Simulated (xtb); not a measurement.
**C2H7B5 (closo-1,7-C2B5) at GFN-FF**

Aim: the energy change on altering one bond length of C2H7B5 (closo-1,7-C2B5) at GFN-FF, from 2 runs. 

Program for the calculation: xtb 6.7.1.

13 further runs of the same task are left out: 13 set aside as unsound or not needed.

### 1 The structure to begin with

C2H7B5 has 14 atoms, charge 0, and is taken as a singlet. The coordinates come from a GFN2-xTB relaxation.

Bond lengths: B1–B2 1.615 Å, B1–C3 1.734 Å, B2–B5 1.615 Å, C3–B5 1.734 Å, B4–B5 1.616 Å, B5–C6 1.733 Å, B1–B7 1.616 Å, B4–B7 1.614 Å, B1–H8 1.168 Å, B2–H9 1.168 Å, C3–H10 1.083 Å, B4–H11 1.167 Å, B5–H12 1.168 Å, C6–H13 1.083 Å, B7–H14 1.167 Å. Some angles: B1–B2–B5 107.9°, B2–B1–C3 62.3°, B2–B1–B7 108.1°, C3–B1–B7 62.3°, B1–C3–B5 97.7°, B2–B5–C3 62.3°, B2–B5–B4 108.1°, B2–B5–C6 62.4°, C3–B5–B4 62.2°, C3–B5–C6 75.3°.

### 2 Energy and forces at GFN-FF

The input, xtb.inp:

```
$chrg 0
$spin 0
$end
```

The input, coord:

```
$coord
     -1.405049168182     -2.158142823368      0.315489776506  b
     -1.714718588224      0.427777302832      1.905259673370  b
     -1.325529492858      0.666411917849     -1.342177980015  c
      1.926689167623      1.069603883799     -1.372848235018  b
      0.345649805455      2.422250946545      0.862603284108  b
      1.327154657325     -0.664635575292      1.340099281278  c
      0.844745372230     -1.762604248222     -1.710466704444  b
     -2.596578181542     -3.996147143962      0.580108125738  h
     -3.170393519285      0.791133842075      3.522978619617  h
     -2.680878863962      1.349056583109     -2.715026215034  h
      3.563173094288      1.987141506350     -2.532686541268  h
      0.646135156532      4.482468162135      1.592623383312  h
      2.682220569510     -1.348073925524      2.712796338207  h
      1.557379991088     -3.266240428326     -3.158752806357  h
$end
```

Run with:

```sh
xtb coord --gff --grad --input xtb.inp > out.txt 2> xtb.err
```

What it wrote:

```text
* xtb version 6.7.1
[...]
         ::                     SUMMARY                     ::
         :::::::::::::::::::::::::::::::::::::::::::::::::::::
         :: total energy              -1.616814855432 Eh    ::
         :: gradient norm              0.122147041067 Eh/a0 ::
         ::.................................................::
         :: bond energy               -2.012309831823 Eh    ::
         :: angle energy               0.335507294172 Eh    ::
         :: torsion energy             0.017627390315 Eh    ::
         :: repulsion energy           0.061743621489 Eh    ::
         :: electrostat energy        -0.012085173647 Eh    ::
         :: dispersion energy         -0.007425983998 Eh    ::
         :: HB energy                  0.000000000000 Eh    ::
         :: XB energy                  0.000000000000 Eh    ::
         :: bonded atm energy          0.000127828060 Eh    ::
         :: external energy            0.000000000000 Eh    ::
         :: add. restraining           0.000000000000 Eh    ::
         :: total charge              -0.000000000000 e     ::
[...]
molecular dipole:
                 x           y           z       tot (Debye)
 q only:        0.000      -0.000       0.000       0.001
           -------------------------------------------------
          | TOTAL ENERGY               -1.616814855432 Eh   |
          | GRADIENT NORM               0.122147041067 Eh/α |
           -------------------------------------------------
########################################################################
[WARNING] Runtime exception occurred
-1- gfnff_setup: Could not read topology file.
########################################################################
[...]
```

Standard error:

```text
normal termination of xtb
```

Run time: 0.017 s. Hardware: 1 thread of AMD EPYC 9R45 (Zen 5), shared host.

### 3 The distorted shape, same level

The input, struc.tmol:

```
$coord
     -1.047613140887     -1.606775542259      0.236109940915  b
     -1.357282560930      0.979144583940      1.825879837779  b
     -0.968093465563      1.217779198957     -1.421557815606  c
      2.284125194918      1.620971164908     -1.452228070609  b
      0.703085832750      2.973618227653      0.783223448517  b
      1.684590684619     -0.113268294184      1.260719445687  c
      1.202181399525     -1.211236967114     -1.789846540035  b
     -2.596578181542     -3.996147143962      0.580108125738  h
     -2.812957491990      1.342501123183      3.443598784026  h
     -2.323442836667      1.900423864217     -2.794406050625  h
      3.920609121583      2.538508787458     -2.612066376859  h
      1.003571183827      5.033835443243      1.513243547721  h
      3.039656596805     -0.796706644416      2.633416502615  h
      1.914816018382     -2.714873147217     -3.238132641948  h
$end
```

Run with:

```sh
xtb struc.tmol --grad --gfnff > struc.out
```

What it wrote:

```text
* xtb version 6.7.1
[...]
         ::                     SUMMARY                     ::
         :::::::::::::::::::::::::::::::::::::::::::::::::::::
         :: total energy              -1.589388369494 Eh    ::
         :: gradient norm              0.170277641858 Eh/a0 ::
         ::.................................................::
         :: bond energy               -1.976416904953 Eh    ::
         :: angle energy               0.330506663176 Eh    ::
         :: torsion energy             0.016955896413 Eh    ::
         :: repulsion energy           0.058275822576 Eh    ::
         :: electrostat energy        -0.011177264356 Eh    ::
         :: dispersion energy         -0.007647664665 Eh    ::
         :: HB energy                  0.000000000000 Eh    ::
         :: XB energy                  0.000000000000 Eh    ::
         :: bonded atm energy          0.000115082314 Eh    ::
         :: external energy            0.000000000000 Eh    ::
         :: add. restraining           0.000000000000 Eh    ::
         :: total charge              -0.000000000000 e     ::
[...]
molecular dipole:
                 x           y           z       tot (Debye)
 q only:        0.009       0.013      -0.002       0.040
           -------------------------------------------------
          | TOTAL ENERGY               -1.589388369494 Eh   |
          | GRADIENT NORM               0.170277641858 Eh/α |
           -------------------------------------------------
########################################################################
[WARNING] Runtime exception occurred
-1- gfnff_setup: Could not read topology file.
########################################################################
[...]
```

Standard error:

```text
normal termination of xtb
```

Wall time 0.013 s (1 thread of AMD EPYC 9R45 (Zen 5), shared host).

### 4 What came out

At GFN-FF:

| quantity | value |
| --- | --- |
| first shape: steric energy (arbitrary zero) | -1.61681 Eh |
| first shape: dipole moment (from atomic charges) | 0.00 D |
| first shape: dispersion energy | -19.50 kJ/mol |
| first shape: largest force on an atom | 4.070 eV/Å |
| distorted shape: steric energy (arbitrary zero) | -1.58939 Eh |
| distorted shape: dipole moment (from atomic charges) | 0.04 D |
| distorted shape: dispersion energy | -20.08 kJ/mol |
| distorted shape: largest force on an atom | 5.022 eV/Å |
| energy change with the B1–H8 bond stretched from 1.168 to 1.518 Å | 0.746 eV |

In words: With the B1–H8 bond stretched from 1.168 to 1.518 Å the energy rises by 0.75 eV (17.2 kcal/mol). The first shape isn't relaxed at this level, so the change isn't measured from a minimum. The largest force (first shape) is 4.07 eV/Å: the shape isn't a stationary point for this species at this level.
